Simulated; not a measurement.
# H3NSi: interaction energy of a dimer with the counterpoise correction from a Python script

How strongly do two molecules of H3NSi bind, and how much of that is basis error? A script is to give the interaction energy of a dimer with the counterpoise correction; the system is H3NSi. SMILES: N[SiH].

Program: an electronic-structure code through its Python package. Level of theory: MP2/def2-SVP. These are calculated values, not measurements.

### 1 The system

Bond lengths: N1–Si2 1.716 Å, N1–H3 0.966 Å, N1–H4 1.010 Å, Si2–H5 1.492 Å. Angles: N1–Si2–H5 105.0°, Si2–N1–H3 112.4°, Si2–N1–H4 104.7°, H3–N1–H4 101.3°.

No structure file is read: the coordinates are typed or built in the script.

### 2 The script

Input file run_dimer.py:

```python
"""Binding of a H3NSi dimer at a trial geometry."""

import dft as az

BASIS = "def2-SVP"
LEVEL = "MP2"

FIRST = [
    ("N", (-0.2174, -0.652, 0.4372)),
    ("Si", (0.4637, 0.9148, 0.6026)),
    ("H", (0.2625, -1.1958, -0.2003)),
    ("H", (-1.0905, -0.5012, -0.0484)),
    ("H", (0.5816, 1.434, -0.791)),
]
SECOND = [
    ("N", (-2.6127, 1.2382, -1.3743)),
    ("Si", (-4.0105, 0.3721, -1.8665)),
    ("H", (-2.5822, 2.1286, -1.7467)),
    ("H", (-1.8499, 0.7921, -1.8642)),
    ("H", (-4.0381, 0.4955, -3.353)),
]

def energy(atoms, ghosts=()):
    molecule = az.Crystal.molecule()
    for symbol, xyz in atoms:
        molecule = molecule.atom(symbol, xyz)
    calc = (
        molecule.calculation()
        .basis(gaussian=BASIS)
        .correlation(LEVEL)
    )
    deck = calc.input()
    if ghosts:
        deck = deck.set(az.key.basis.gaussian.ghost_atoms, [{"symbol": s, "position_ang": list(xyz)} for s, xyz in ghosts])
    return az.Session.from_dict(deck).plan().execute().report["free_energy_ev"]

# monomers in their own basis and in the basis of the dimer
both = energy(FIRST + SECOND)
alone = energy(FIRST) + energy(SECOND)
ghosted = energy(FIRST, SECOND) + energy(SECOND, FIRST)
print(f"dimer {both:.6f} eV")
print(f"interaction, uncorrected   {(both - alone):8.3f} eV")
print(f"interaction, counterpoise  {(both - ghosted):8.3f} eV")
print(f"basis-set superposition    {(alone - ghosted):8.3f} eV")
```

### 3 The input behind the calls

The engine receives this input (first run):

```yaml
crystal:
  periodic: [false, false, false]
  atoms:
    - { symbol: "N", position_ang: [-0.2174, -0.652, 0.4372] }
    - { symbol: Si, position_ang: [0.4637, 0.9148, 0.6026] }
    - { symbol: H, position_ang: [0.2625, -1.1958, -0.2003] }
    - { symbol: H, position_ang: [-1.0905, -0.5012, -0.0484] }
    - { symbol: H, position_ang: [0.5816, 1.434, -0.791] }
    - { symbol: "N", position_ang: [-2.6127, 1.2382, -1.3743] }
    - { symbol: Si, position_ang: [-4.0105, 0.3721, -1.8665] }
    - { symbol: H, position_ang: [-2.5822, 2.1286, -1.7467] }
    - { symbol: H, position_ang: [-1.8499, 0.7921, -1.8642] }
    - { symbol: H, position_ang: [-4.0381, 0.4955, -3.353] }
basis:
  gaussian:
    orbitals: def2-SVP
correlation:
  method: mp2
```

### 4 Launch

Started as:

```console
$ python run_dimer.py
```

What it wrote:

```text
dimer -18785.895736 eV
interaction, uncorrected     -0.188 eV
interaction, counterpoise    -0.088 eV
basis-set superposition       0.100 eV
```

Run time: 2.7 s. Hardware: 1 thread of Intel Xeon 6975P-C (Granite Rapids), shared host; peak memory 0.23 GiB.

### 5 Inputs of later runs

The engine's inputs for some of the other runs:

Run 2, against run 1:

```diff
@@ -9,5 +8,0 @@
-    - { symbol: "N", position_ang: [-2.6127, 1.2382, -1.3743] }
-    - { symbol: Si, position_ang: [-4.0105, 0.3721, -1.8665] }
-    - { symbol: H, position_ang: [-2.5822, 2.1286, -1.7467] }
-    - { symbol: H, position_ang: [-1.8499, 0.7921, -1.8642] }
-    - { symbol: H, position_ang: [-4.0381, 0.4955, -3.353] }
```

Run 4, against run 1:

```diff
@@ -9,5 +8,0 @@
-    - { symbol: "N", position_ang: [-2.6127, 1.2382, -1.3743] }
-    - { symbol: Si, position_ang: [-4.0105, 0.3721, -1.8665] }
-    - { symbol: H, position_ang: [-2.5822, 2.1286, -1.7467] }
-    - { symbol: H, position_ang: [-1.8499, 0.7921, -1.8642] }
-    - { symbol: H, position_ang: [-4.0381, 0.4955, -3.353] }
@@ -16,0 +12,6 @@
+    ghost_atoms:
+      - { symbol: "N", position_ang: [-2.6127, 1.2382, -1.3743] }
+      - { symbol: Si, position_ang: [-4.0105, 0.3721, -1.8665] }
+      - { symbol: H, position_ang: [-2.5822, 2.1286, -1.7467] }
+      - { symbol: H, position_ang: [-1.8499, 0.7921, -1.8642] }
+      - { symbol: H, position_ang: [-4.0381, 0.4955, -3.353] }
```

Run 5, against run 1:

```diff
@@ -4,5 +3,0 @@
-    - { symbol: "N", position_ang: [-0.2174, -0.652, 0.4372] }
-    - { symbol: Si, position_ang: [0.4637, 0.9148, 0.6026] }
-    - { symbol: H, position_ang: [0.2625, -1.1958, -0.2003] }
-    - { symbol: H, position_ang: [-1.0905, -0.5012, -0.0484] }
-    - { symbol: H, position_ang: [0.5816, 1.434, -0.791] }
@@ -16,0 +12,6 @@
+    ghost_atoms:
+      - { symbol: "N", position_ang: [-0.2174, -0.652, 0.4372] }
+      - { symbol: Si, position_ang: [0.4637, 0.9148, 0.6026] }
+      - { symbol: H, position_ang: [0.2625, -1.1958, -0.2003] }
+      - { symbol: H, position_ang: [-1.0905, -0.5012, -0.0484] }
+      - { symbol: H, position_ang: [0.5816, 1.434, -0.791] }
```

Lines on the test bed's own set-up are left out of the output.

### 6 What each run gave

From the records of these 5 runs:

```tsv
run	system	ghost atoms	energy (eV)	iterations in all	CPU time (s)
1	H6N2Si2	not set	-18785.8957	16	1.1
2	H3NSi	not set	-9392.8539	16	0.14
3	H3NSi	not set	-9392.8540	15	0.13
4	H3NSi	a list of 5	-9392.8776	15	0.5
5	H3NSi	a list of 5	-9392.9300	15	0.51
```

Totals carry meaning only in balanced differences at one level of theory.

### 7 What came out

| quantity | value |
| --- | --- |
| interaction energy, uncorrected | -0.188 eV |
| interaction energy, counterpoise | -0.088 eV |
| runs compared | 5 |

What this shows: The counterpoise correction takes away 53 % of the apparent binding. Uncorrected it is -0.188 eV, with the counterpoise correction -0.088 eV; the difference, 0.10 eV, is the superposition error. The dimer is a generated trial pose of unrelaxed monomers, not a minimum, so the figure is no binding energy, and the basis set is small.
